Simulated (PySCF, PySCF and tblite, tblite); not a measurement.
# C₇H₁₄S: a path driven as ring inversion, and NMR exchange

How fast is ring inversion in C₇H₁₄S (`C1CCCSCCC1`), and when do the exchanging lines merge?

Programs: PySCF 2.14.0 with density-fitted response routines of our own, and tblite 0.8.0. All values are computed, except where a source is named. Atoms count from 0 throughout.

## 1. The molecule as given

22 atoms, charge 0, multiplicity 1; geometry from: force field or distance geometry start.

Bonds of the start (Å): C0–C1 1.55, C0–C7 1.52, C0–H8 1.10, C0–H9 1.10, C1–C2 1.51, C1–H10 1.10, C1–H11 1.11, C2–C3 1.53, C2–H12 1.11, C2–H13 1.10, C3–H14 1.09, C3–H15 1.11, C3–S4 1.82, C5–C6 1.53, C5–H16 1.09, C5–H17 1.10, C6–C7 1.53, C6–H18 1.09, C6–H19 1.11, C7–H20 1.09, C7–H21 1.10, S4–C5 1.82.

## 2. GFN2-xTB relaxation, start minimum

The job: settings as JSON, then the geometry in Å.

```
{"job": {"xc": "GFN2-xTB", "basis": "xTB", "kind": "relax"}, "charge": 0, "multiplicity": 1}
C     -0.198300    -1.409300     0.700700
C     -1.559900    -0.785800     0.309400
C     -1.537900     0.550500    -0.403900
C     -1.095100     1.774400     0.391900
S      0.592600     1.767500     1.086200
C      1.542800     1.150100    -0.343900
C      1.957200    -0.311800    -0.200400
C      0.866700    -1.363800    -0.389700
H      0.172000    -0.979500     1.637300
H     -0.408400    -2.461300     0.947200
H     -2.073100    -1.508600    -0.336600
H     -2.178700    -0.716800     1.222800
H     -2.587500     0.754800    -0.707500
H     -0.987000     0.481600    -1.349500
H     -1.194100     2.670700    -0.222200
H     -1.778000     1.909300     1.259400
H      1.036600     1.344300    -1.285200
H      2.462600     1.746500    -0.367800
H      2.724600    -0.507300    -0.950600
H      2.457300    -0.474100     0.775700
H      1.362500    -2.337400    -0.385400
H      0.412700    -1.274700    -1.388700
```

Command:

```
$ OMP_NUM_THREADS=1 python ens_run.py task.json out
```

The driver reads the study from task.json and runs its stages one after another.

Standard output:

```text
step      E/eV     max force
  0    -690.41372    0.821
  1    -690.45691    0.311
  2    -690.47196    0.259
  3    -690.48824    0.219
  4    -690.49459    0.164
  5    -690.49815    0.149
  6    -690.50089    0.137
  7    -690.50348    0.140
  8    -690.50582    0.126
  9    -690.50821    0.099
 10    -690.51064    0.113
 11    -690.51294    0.118
 12    -690.51491    0.109
 13    -690.51673    0.095
 14    -690.51860    0.114
 15    -690.52045    0.145
 16    -690.52197    0.119
 17    -690.52299    0.057
 18    -690.52363    0.048
 19    -690.52408    0.049
 20    -690.52446    0.053
 21    -690.52488    0.046
 22    -690.52536    0.055
 23    -690.52588    0.050
 24    -690.52636    0.046
 25    -690.52672    0.038
 26    -690.52697    0.032
 27    -690.52718    0.031
 28    -690.52741    0.049
 29    -690.52766    0.052
 30    -690.52793    0.037
 31    -690.52815    0.032
 32    -690.52831    0.031
 33    -690.52845    0.030
 34    -690.52860    0.025
 35    -690.52875    0.025
 36    -690.52887    0.022
 37    -690.52895    0.018
 38    -690.52902    0.021
 39    -690.52908    0.020
 40    -690.52912    0.016
 41    -690.52914    0.014
 42    -690.52917    0.012
 43    -690.52921    0.017
 44    -690.52925    0.017
 45    -690.52928    0.013
 46    -690.52932    0.014
 47    -690.52935    0.012
 48    -690.52938    0.014
 49    -690.52941    0.012
 50    -690.52943    0.010
 51    -690.52945    0.009
 52    -690.52947    0.012
 53    -690.52950    0.014
 54    -690.52953    0.012
 55    -690.52957    0.013
 56    -690.52960    0.014
 57    -690.52965    0.014
 58    -690.52970    0.014
 59    -690.52975    0.012
 60    -690.52978    0.011
 61    -690.52981    0.012
 62    -690.52983    0.013
 63    -690.52985    0.009
 64    -690.52987    0.006
 65    -690.52987    0.006
 66    -690.52988    0.006
 67    -690.52988    0.006
 68    -690.52989    0.004
 69    -690.52989    0.003
```

Wall time 0.81 s (1 thread of AMD EPYC 7R43, shared host).

Relaxing gained 0.116 eV and moved the atoms by 0.09 Å on average (rms).

## 3. Relaxed scan, ring torsion 4 driven

The job: settings as JSON, then the geometry in Å.

```
{"job": {"xc": "GFN2-xTB", "basis": "xTB", "coordinate": [["t", [3, 4, 5, 6], 1.0]], "kind": "drive"}, "charge": 0, "multiplicity": 1}
C     -0.202566    -1.338482     0.721527
C     -1.568459    -0.803932     0.281413
C     -1.555002     0.549697    -0.426485
C     -1.127868     1.733793     0.424229
S      0.582426     1.716393     1.075857
C      1.571236     1.114744    -0.339592
C      1.975986    -0.350342    -0.227301
C      0.853073    -1.376959    -0.394669
H      0.171727    -0.742735     1.552534
H     -0.362758    -2.349839     1.102146
H     -2.020896    -1.527247    -0.403105
H     -2.212506    -0.736967     1.161671
H     -2.572790     0.764211    -0.768084
H     -0.931526     0.492291    -1.320097
H     -1.233387     2.656773    -0.150232
H     -1.743155     1.807520     1.320859
H      1.014404     1.322309    -1.250946
H      2.467623     1.736320    -0.333959
H      2.731527    -0.538894    -0.996410
H      2.450453    -0.500824     0.745101
H      1.324388    -2.362309    -0.406430
H      0.377660    -1.246136    -1.368874
```

Standard output:

```text
point  coordinate     E/eV
  0    -89.600     -690.48148
  1    -75.400     -690.41543
  2    -61.400     -690.39194
  3    -47.900     -690.38600
  4    -34.600     -690.35343
  5    -21.000     -690.29989
  6     -7.300     -690.24970
  7      6.600     -690.21839
  8     20.300     -690.20435
  9     34.000     -690.19270
 10     47.500     -690.17440
 11     62.600     -690.26330
 12     76.100     -690.39298
 13     88.900     -690.46436
 14    101.300     -690.43357
```

Run time: 8.6 s. Hardware: 1 thread of AMD EPYC 7R43, shared host.

The highest point is number 10, 7.1 kcal/mol above the first.

## 4. Relaxed scan, ring torsion 7 driven

The job: settings as JSON, then the geometry in Å.

```
{"job": {"xc": "GFN2-xTB", "basis": "xTB", "coordinate": [["t", [6, 7, 0, 1], 1.0]], "kind": "drive"}, "charge": 0, "multiplicity": 1}
C     -0.190352    -1.177615     0.742109
C     -1.641198    -0.777034     0.462186
C     -1.837300     0.482882    -0.390129
C     -0.985071     1.686523     0.006440
S      0.547367     1.892505    -0.977481
C      1.808508     1.015007     0.009261
C      2.000898    -0.452576    -0.362056
C      0.695688    -1.234191    -0.510011
H      0.234412    -0.477499     1.461175
H     -0.200725    -2.152185     1.234730
H     -2.149929    -1.600514    -0.044729
H     -2.138992    -0.630328     1.424611
H     -2.890681     0.765789    -0.315053
H     -1.650036     0.261849    -1.442374
H     -1.531385     2.608450    -0.193734
H     -0.710047     1.671444     1.059521
H      2.733513     1.565179    -0.164997
H      1.531404     1.143616     1.054741
H      2.540566    -0.505736    -1.309921
H      2.627321    -0.913066     0.407311
H      0.940238    -2.270151    -0.751169
H      0.158027    -0.827501    -1.365256
```

Standard output:

```text
point  coordinate     E/eV
  0    116.700     -690.43558
  1    103.600     -690.36111
  2     90.400     -690.26959
  3     76.000     -690.49551
  4     63.100     -690.52504
  5     50.300     -690.48105
  6     37.200     -690.39610
  7     23.700     -690.31514
  8      9.900     -690.32839
  9     -3.900     -690.35961
 10    -17.400     -690.40557
 11    -30.700     -690.46617
 12    -43.800     -690.51786
 13    -56.600     -690.52631
 14    -69.300     -690.48028
 15    -82.300     -690.38706
 16    -95.800     -690.28599
 17   -109.100     -690.31929
```

Wall time 11 s (1 thread of AMD EPYC 7R43, shared host).

The highest point is number 2, 3.8 kcal/mol above the first.

## 5. Relaxed scan, ring torsion 4 driven

The job: settings as JSON, then the geometry in Å.

```
{"job": {"xc": "GFN2-xTB", "basis": "xTB", "coordinate": [["t", [3, 4, 5, 6], 1.0]], "kind": "drive"}, "charge": 0, "multiplicity": 1}
C     -0.007497    -1.524922    -0.233955
C     -1.404292    -1.063293     0.190492
C     -1.778953     0.393576    -0.100000
C     -1.143860     1.418296     0.833567
S      0.316149     2.340536     0.205646
C      1.179233     1.208721    -0.931125
C      1.981393     0.104197    -0.263325
C      1.149793    -0.887652     0.550246
H      0.023219    -2.607500    -0.090093
H      0.125346    -1.348765    -1.303177
H     -2.129256    -1.694548    -0.331049
H     -1.527548    -1.248600     1.260868
H     -2.862884     0.475368     0.020215
H     -1.564355     0.639865    -1.141393
H     -1.846193     2.226738     1.040859
H     -0.868869     0.963998     1.785444
H      0.447532     0.812315    -1.632213
H      1.849012     1.873185    -1.478618
H      2.514271    -0.437603    -1.051047
H      2.727509     0.557932     0.392613
H      0.766565    -0.390949     1.440463
H      1.827280    -1.671292     0.896911
```

Standard output:

```text
point  coordinate     E/eV
  0    -62.500     -690.42193
  1    -49.200     -690.35333
  2    -35.400     -690.26720
  3    -21.200     -690.23695
  4     -7.000     -690.42537
  5      6.800     -690.45706
  6     20.400     -690.49333
  7     34.000     -690.52263
  8     47.300     -690.52526
  9     60.500     -690.48146
 10     73.900     -690.38852
 11     87.800     -690.28607
 12    101.700     -690.21665
```

Run time: 7.5 s. Hardware: 1 thread of AMD EPYC 7R43, shared host.

The highest point is number 12, 4.7 kcal/mol above the first.

## 6. Relaxed scan, ring torsion 5 driven

The job: settings as JSON, then the geometry in Å.

```
{"job": {"xc": "GFN2-xTB", "basis": "xTB", "coordinate": [["t", [4, 5, 6, 7], 1.0]], "kind": "drive"}, "charge": 0, "multiplicity": 1}
C     -0.292973    -1.432797    -0.439246
C     -1.242822    -0.912998     0.651273
C     -1.983026     0.372069     0.272710
C     -1.123314     1.619044     0.102611
S     -0.071403     1.589171    -1.392640
C      1.586268     1.165719    -0.741614
C      1.654897     0.090726     0.329900
C      1.193826    -1.301413    -0.097324
H     -0.488570    -2.493332    -0.613027
H     -0.498816    -0.915192    -1.374873
H     -2.004477    -1.669833     0.851616
H     -0.698940    -0.761797     1.585834
H     -2.718625     0.588129     1.053757
H     -2.529876     0.203690    -0.657849
H     -1.771218     2.486017    -0.033186
H     -0.481164     1.800644     0.961908
H      2.140511     0.863056    -1.630054
H      2.017100     2.093620    -0.359122
H      2.704416     0.022169     0.633892
H      1.094934     0.410115     1.210197
H      1.425201    -1.989298     0.721122
H      1.776814    -1.616378    -0.966222
```

Standard output:

```text
point  coordinate     E/eV
  0     50.500     -690.50372
  1     37.400     -690.43413
  2     24.000     -690.34284
  3     10.400     -690.26198
  4     -3.300     -690.20803
  5    -16.900     -690.17201
  6    -30.800     -690.16708
  7    -45.100     -690.25611
  8    -58.300     -690.41241
  9    -71.100     -690.49506
```

Wall time 5.3 s (1 thread of AMD EPYC 7R43, shared host).

The highest point is number 6, 7.8 kcal/mol above the first.

## 7. Nudged elastic band, leg 1

The job: settings as JSON, then the geometry in Å.

```
{"job": {"xc": "GFN2-xTB", "basis": "xTB", "kind": "neb"}, "charge": 0, "multiplicity": 1}
C     -0.202566    -1.338482     0.721527
C     -1.568459    -0.803932     0.281413
C     -1.555002     0.549697    -0.426485
C     -1.127868     1.733793     0.424229
S      0.582426     1.716393     1.075857
C      1.571236     1.114744    -0.339592
C      1.975986    -0.350342    -0.227301
C      0.853073    -1.376959    -0.394669
H      0.171727    -0.742735     1.552534
H     -0.362758    -2.349839     1.102146
H     -2.020896    -1.527247    -0.403105
H     -2.212506    -0.736967     1.161671
H     -2.572790     0.764211    -0.768084
H     -0.931526     0.492291    -1.320097
H     -1.233387     2.656773    -0.150232
H     -1.743155     1.807520     1.320859
H      1.014404     1.322309    -1.250946
H      2.467623     1.736320    -0.333959
H      2.731527    -0.538894    -0.996410
H      2.450453    -0.500824     0.745101
H      1.324388    -2.362309    -0.406430
H      0.377660    -1.246136    -1.368874
```

Standard output:

```text
image   E - E0 / eV
  0       0.0000
  1       0.1024
  2       0.1417
  3       0.2867
  4       0.3508
  5       0.2415
  6       0.0604
```

It took 3 s on 1 thread of AMD EPYC 7R43, shared host; peak memory 0.19 GiB.

The highest point is number 4, 8.1 kcal/mol above the first.

## 8. Saddle search, leg 1

The job: settings as JSON, then the geometry in Å.

```
{"job": {"xc": "GFN2-xTB", "basis": "xTB", "kind": "saddle"}, "charge": 0, "multiplicity": 1}
C     -0.338970    -1.426629     0.616137
C     -1.746661    -0.884079     0.338795
C     -1.861865     0.525330    -0.263543
C     -0.816295     1.548252     0.187674
S      0.405857     1.901396    -1.134726
C      1.960948     1.166240    -0.522161
C      1.867252    -0.234524     0.086980
C      0.734461    -1.129213    -0.447040
H     -0.001808    -1.043826     1.581894
H     -0.434059    -2.507723     0.740136
H     -2.266569    -1.568696    -0.335545
H     -2.287142    -0.905047     1.289323
H     -2.853583     0.907302    -0.009112
H     -1.827490     0.462166    -1.352684
H     -1.287997     2.508488     0.391891
H     -0.267964     1.231914     1.068424
H      2.590053     1.167451    -1.413094
H      2.394401     1.861666     0.199371
H      2.830906    -0.717075    -0.087221
H      1.765794    -0.134294     1.170429
H      1.162545    -2.071519    -0.789640
H      0.278185    -0.657583    -1.316289
```

Standard output:

```text
step      E/eV     max force
  0    -690.17913   0.0406
  1    -690.18357   0.0725
  2    -690.18274   0.1382
  3    -690.18399   0.0217
  4    -690.18364   0.0361
  5    -690.18371   0.0024
lowest wavenumbers (cm-1): -105.7 89.7 131.0 224.1 233.3 279.9
```

Run time: 8.3 s. Hardware: 1 thread of AMD EPYC 7R43, shared host; peak memory 0.19 GiB.

Point group C1; 1 imaginary mode, 106i cm⁻¹, carried by C5, C6, H17, H19. Steps downhill from it reached both ends.

## 9. Nudged elastic band, leg 2

The job: settings as JSON, then the geometry in Å.

```
{"job": {"xc": "GFN2-xTB", "basis": "xTB", "kind": "neb"}, "charge": 0, "multiplicity": 1}
C     -0.188414    -1.174920     0.740400
C     -1.639642    -0.776766     0.459753
C     -1.837745     0.484926    -0.389783
C     -0.984988     1.688458     0.006003
S      0.547859     1.893737    -0.977998
C      1.810241     1.016432     0.007467
C      2.002787    -0.451201    -0.363428
C      0.696966    -1.231357    -0.512130
H      0.235378    -0.473496     1.458736
H     -0.196872    -2.149048     1.234032
H     -2.145350    -1.600233    -0.050118
H     -2.139162    -0.633957     1.421860
H     -2.891051     0.767435    -0.311433
H     -1.653104     0.266152    -1.443008
H     -1.531175     2.610108    -0.195883
H     -0.710198     1.675100     1.059151
H      2.734902     1.566628    -0.168185
H      1.533566     1.145048     1.052987
H      2.543217    -0.505126    -1.310781
H      2.628146    -0.911933     0.406658
H      0.939812    -2.267426    -0.754487
H      0.159560    -0.822763    -1.366689
```

Standard output:

```text
image   E - E0 / eV
  0       0.0000
  1       0.0484
  2       0.1407
  3       0.1958
  4       0.0863
  5      -0.0191
  6      -0.0590
```

It took 5.6 s on 1 thread of AMD EPYC 7R43, shared host; peak memory 0.19 GiB.

The highest point is number 3, 4.5 kcal/mol above the first.

## 10. Saddle search, leg 2

The job: settings as JSON, then the geometry in Å.

```
{"job": {"xc": "GFN2-xTB", "basis": "xTB", "kind": "saddle"}, "charge": 0, "multiplicity": 1}
C     -0.162615    -1.472708     0.655388
C     -1.387141    -0.522039     0.714124
C     -1.623352     0.480840    -0.425143
C     -1.073929     1.880473    -0.172726
S      0.612789     2.148073    -0.800562
C      1.562742     0.964370     0.211810
C      1.875740    -0.349820    -0.492537
C      0.753391    -1.395547    -0.568432
H      0.447967    -1.336653     1.550412
H     -0.547817    -2.493669     0.701054
H     -2.277416    -1.151016     0.767762
H     -1.355818     0.038044     1.651944
H     -2.703476     0.575273    -0.559863
H     -1.221786     0.116391    -1.369675
H     -1.662916     2.623252    -0.711238
H     -1.084820     2.135529     0.888681
H      2.499338     1.477387     0.433302
H      1.018375     0.821543     1.141289
H      2.208819    -0.120339    -1.507021
H      2.723291    -0.794799     0.035729
H      1.240793    -2.368287    -0.673752
H      0.157841    -1.256298    -1.470547
```

Standard output:

```text
step      E/eV     max force
  0    -690.27372   0.0514
  1    -690.28867   0.0767
  2    -690.30250   0.1598
  3    -690.29536   0.0519
  4    -690.30532   0.0508
  5    -690.32334   0.0710
  6    -690.33756   0.0638
  7    -690.35497   0.1102
  8    -690.36831   0.1018
  9    -690.37577   0.0993
 10    -690.37684   0.0427
 11    -690.37714   0.0050
 12    -690.37714   0.0010
lowest wavenumbers (cm-1): -133.6 136.3 190.0 217.5 259.7 319.5
```

Run time: 9 s. Hardware: 1 thread of AMD EPYC 7R43, shared host; peak memory 0.19 GiB.

Point group C1; 1 imaginary mode, 134i cm⁻¹, carried by C1, C0, H11, H10. Steps downhill from it reached both ends.

## 11. Nudged elastic band, leg 4

The job: settings as JSON, then the geometry in Å.

```
{"job": {"xc": "GFN2-xTB", "basis": "xTB", "kind": "neb"}, "charge": 0, "multiplicity": 1}
C     -0.307946    -1.434473    -0.427230
C     -1.243812    -0.894475     0.665655
C     -1.971933     0.396137     0.282567
C     -1.097321     1.630589     0.098372
S     -0.058040     1.576843    -1.405149
C      1.599851     1.139354    -0.764080
C      1.665305     0.071340     0.314609
C      1.182997    -1.318181    -0.097703
H     -0.517422    -2.494147    -0.590019
H     -0.514675    -0.922720    -1.365883
H     -2.012525    -1.640875     0.877831
H     -0.691319    -0.741443     1.594917
H     -2.699538     0.626659     1.067053
H     -2.527066     0.228388    -0.643200
H     -1.734110     2.506000    -0.036567
H     -0.445512     1.807204     0.951428
H      2.143282     0.823369    -1.654547
H      2.044267     2.065126    -0.391870
H      2.716862    -0.008010     0.608973
H      1.118360     0.404261     1.198074
H      1.412584    -2.002224     0.724442
H      1.755082    -1.647461    -0.968527
```

Standard output:

```text
image   E - E0 / eV
  0       0.0000
  1       0.0406
  2       0.1516
  3       0.3112
  4       0.3514
  5       0.0227
  6       0.0221
```

Wall time 6.7 s (1 thread of AMD EPYC 7R43, shared host); peak memory 0.19 GiB.

The highest point is number 4, 8.1 kcal/mol above the first.

## 12. Saddle search, leg 4

The job: settings as JSON, then the geometry in Å.

```
{"job": {"xc": "GFN2-xTB", "basis": "xTB", "kind": "saddle"}, "charge": 0, "multiplicity": 1}
C     -0.349260    -1.393223    -0.339743
C     -1.072596    -0.612020     0.766697
C     -2.007402     0.449570     0.183831
C     -1.297547     1.706556    -0.308217
S      0.148769     1.452016    -1.397412
C      1.446464     1.143748    -0.146327
C      2.030093    -0.264915     0.013556
C      1.162518    -1.534652    -0.167674
H     -0.756382    -2.406159    -0.391350
H     -0.550164    -0.928611    -1.303921
H     -1.667364    -1.300026     1.372536
H     -0.354414    -0.142848     1.438825
H     -2.723644     0.768001     0.947210
H     -2.574966     0.005978    -0.636329
H     -1.982595     2.313336    -0.901062
H     -0.943506     2.306481     0.530798
H      2.262688     1.811415    -0.428150
H      1.031112     1.507041     0.791562
H      2.870441    -0.350828    -0.676744
H      2.454492    -0.280316     1.021887
H      1.351328    -2.190896     0.685378
H      1.521937    -2.059650    -1.055352
```

Standard output:

```text
step      E/eV     max force
  0    -690.17851   0.0381
  1    -690.16728   0.0798
  2    -690.17422   0.0418
  3    -690.16986   0.0352
  4    -690.16559   0.0521
  5    -690.16352   0.0464
  6    -690.16349   0.0073
  7    -690.16349   0.0010
lowest wavenumbers (cm-1): -164.9 116.0 199.1 217.7 241.5 255.7
```

Run time: 8.2 s. Hardware: 1 thread of AMD EPYC 7R43, shared host; peak memory 0.19 GiB.

Point group C1; 1 imaginary mode, 165i cm⁻¹, carried by C6, H19, H18, C7. It was not shown to link both ends.

## 13. Saddle search, leg 4

The job: settings as JSON, then the geometry in Å.

```
{"job": {"xc": "GFN2-xTB", "basis": "xTB", "kind": "saddle"}, "charge": 0, "multiplicity": 1}
C     -0.327217    -1.389361    -0.361210
C     -1.051048    -0.629307     0.759609
C     -2.011564     0.411750     0.181770
C     -1.328172     1.677304    -0.327782
S      0.143128     1.452484    -1.387694
C      1.435460     1.167808    -0.125879
C      2.021583    -0.238273     0.067304
C      1.185136    -1.514807    -0.190705
H     -0.729618    -2.403149    -0.432286
H     -0.531524    -0.904745    -1.314172
H     -1.621481    -1.327882     1.375567
H     -0.334397    -0.140434     1.419600
H     -2.726917     0.723975     0.948601
H     -2.578587    -0.049677    -0.629274
H     -2.019641     2.247933    -0.948111
H     -1.008813     2.307100     0.503427
H      2.248513     1.839044    -0.405410
H      1.007969     1.540333     0.804091
H      2.904914    -0.313769    -0.569692
H      2.383131    -0.261179     1.098759
H      1.379889    -2.205642     0.633150
H      1.559255    -1.989506    -1.099663
```

Standard output:

```text
step      E/eV     max force
  0    -690.16708   0.1256
  1    -690.16328   0.0803
  2    -690.16342   0.0579
  3    -690.16348   0.0095
  4    -690.16349   0.0036
lowest wavenumbers (cm-1): -164.2 115.7 199.0 217.7 241.5 255.7
```

It took 9 s on 1 thread of AMD EPYC 7R43, shared host; peak memory 0.19 GiB.

Point group C1; 1 imaginary mode, 164i cm⁻¹, carried by C6, H19, H18, C7. It was not shown to link both ends.

(Continued in part 2 of 4.)
